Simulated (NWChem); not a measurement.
```json
[
 {"": "A", "SMILES": "CC(F)(C)F", "formula": "C3H6F2", "geometry optimised at": "PBE0/def2-SVP"},
 {"": "B", "SMILES": "C=C(F)Cl", "formula": "C2H2ClF", "geometry optimised at": "PBE0/def2-SVP"},
 {"": "C", "SMILES": "[F][Al]([F])[SH]", "formula": "AlHSF2", "geometry optimised at": "B3LYP/6-31G* (spherical d)"},
 {"": "D", "SMILES": "C[Si@H](O)F", "formula": "CH5FOSi", "geometry optimised at": "PBE-D3(BJ)/def2-SVP"}
]
```

**Question.** Rank by lowest singlet excitation energy, lowest first, as NWChem gives it at B3LYP/6-31+G*, full TDDFT. Flexible species stand in one conformer each, which need not be the lowest.

**Answer.** C (5.30 eV), B (6.35 eV), D (7.41 eV), A (8.52 eV)
